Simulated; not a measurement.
Debugging a rigid scan of one bond angle of AlH3O2Si, SMILES [OH][Al]1[O][SiH2]1 (unnamed code through its Python package).

`alh3o2si_bend.py`
```python
"""Bending curve of AlH3O2Si."""

import warnings

import dft as az
from ase import Atoms

warnings.simplefilter("ignore", az.DeckWarning)

atoms = Atoms(["O", "Al", "O", "Si", "H", "H", "H"], positions=[
    (-2.0111, -1.0503, -1.1462),
    (-0.8775, -0.6151, 0.1845),
    (0.6795, -0.9745, 1.0357),
    (1.1647, 0.6116, 0.4586),
    (-2.2403, -0.14, -1.6067),
    (1.1564, 1.5861, 1.5647),
    (2.1896, 0.5142, -0.5362),
])

# relax first, so that the scan starts from a minimum
first = (
    az.Crystal.molecule_from_ase(atoms).calculation()
    .basis(gaussian="cc-pVDZ")
    .functional("hf")
    .spin("collinear", total=1)
    .relax(force_tolerance=0.02, max_steps=30)
)
atoms.positions = first.run(threads=1, pin="off").report["positions_ang"]

rows = []
for angle in [90, 100, 110, 120, 135, 150, 165, 179]:
    bent = atoms.copy()
    bent.set_angle(1, 0, 4, angle, indices=[4])
    base = az.Crystal.molecule_from_ase(bent).calculation()
    base = base.basis(gaussian="cc-pVDZ")
    base = base.functional("hf")
    base = base.spin("collinear", total=1)
    rows.append((angle, base.run(threads=1, pin="off").report["free_energy_ev"]))
floor = min(e for _, e in rows)
for angle, e in rows:
    print(f"angle Al1-O0-H4 = {angle:3d} deg   {1000 * (e - floor):9.1f} meV")
```

```console
$ python alh3o2si_bend.py
Traceback (most recent call last):
  File "alh3o2si_bend.py", line 28, in <module>
    atoms.positions = first.run(threads=1, pin="off").report["positions_ang"]
                      ~~~~~~~~~^^^^^^^^^^^^^^^^^^^^^^
  ...
dft.GaussianBasisError: a molecule whose nuclei and cores have a total charge of 46 cannot have a net charge of 0 together with 1 unpaired electrons
$ echo $?
1
```
(Library frames cut from the traceback.)

Why does it end like this?

The fault: the count of unpaired electrons doesn't fit the count of electrons. The change:

```diff
--- before
+++ after
@@ -24,4 +24,3 @@
     .functional("hf")
-    .spin("collinear", total=1)
-    .relax(force_tolerance=0.02, max_steps=30)
+    .relax(force_tolerance=0.02, max_steps=80)
 )
@@ -36,3 +35,2 @@
     base = base.functional("hf")
-    base = base.spin("collinear", total=1)
     rows.append((angle, base.run(threads=1, pin="off").report["free_energy_ev"]))
```

The mended script runs so:

```console
$ python alh3o2si_bend.py
angle Al1-O0-H4 =  90 deg       435.1 meV
angle Al1-O0-H4 = 100 deg       211.4 meV
angle Al1-O0-H4 = 110 deg        78.4 meV
angle Al1-O0-H4 = 120 deg        13.2 meV
angle Al1-O0-H4 = 135 deg         0.0 meV
angle Al1-O0-H4 = 150 deg        37.6 meV
angle Al1-O0-H4 = 165 deg        78.5 meV
angle Al1-O0-H4 = 179 deg        92.1 meV
```

The scan is rigid, and the energies are electronic, in a modest basis. The zero is the lowest point of the grid, which needn't be the minimum. Hardware and time: 47 s on 1 thread of AMD EPYC (Zen 3), with other jobs on the host, peak memory 0.22 GiB.

(Lines on the test bed's own set-up are left out of the output.)
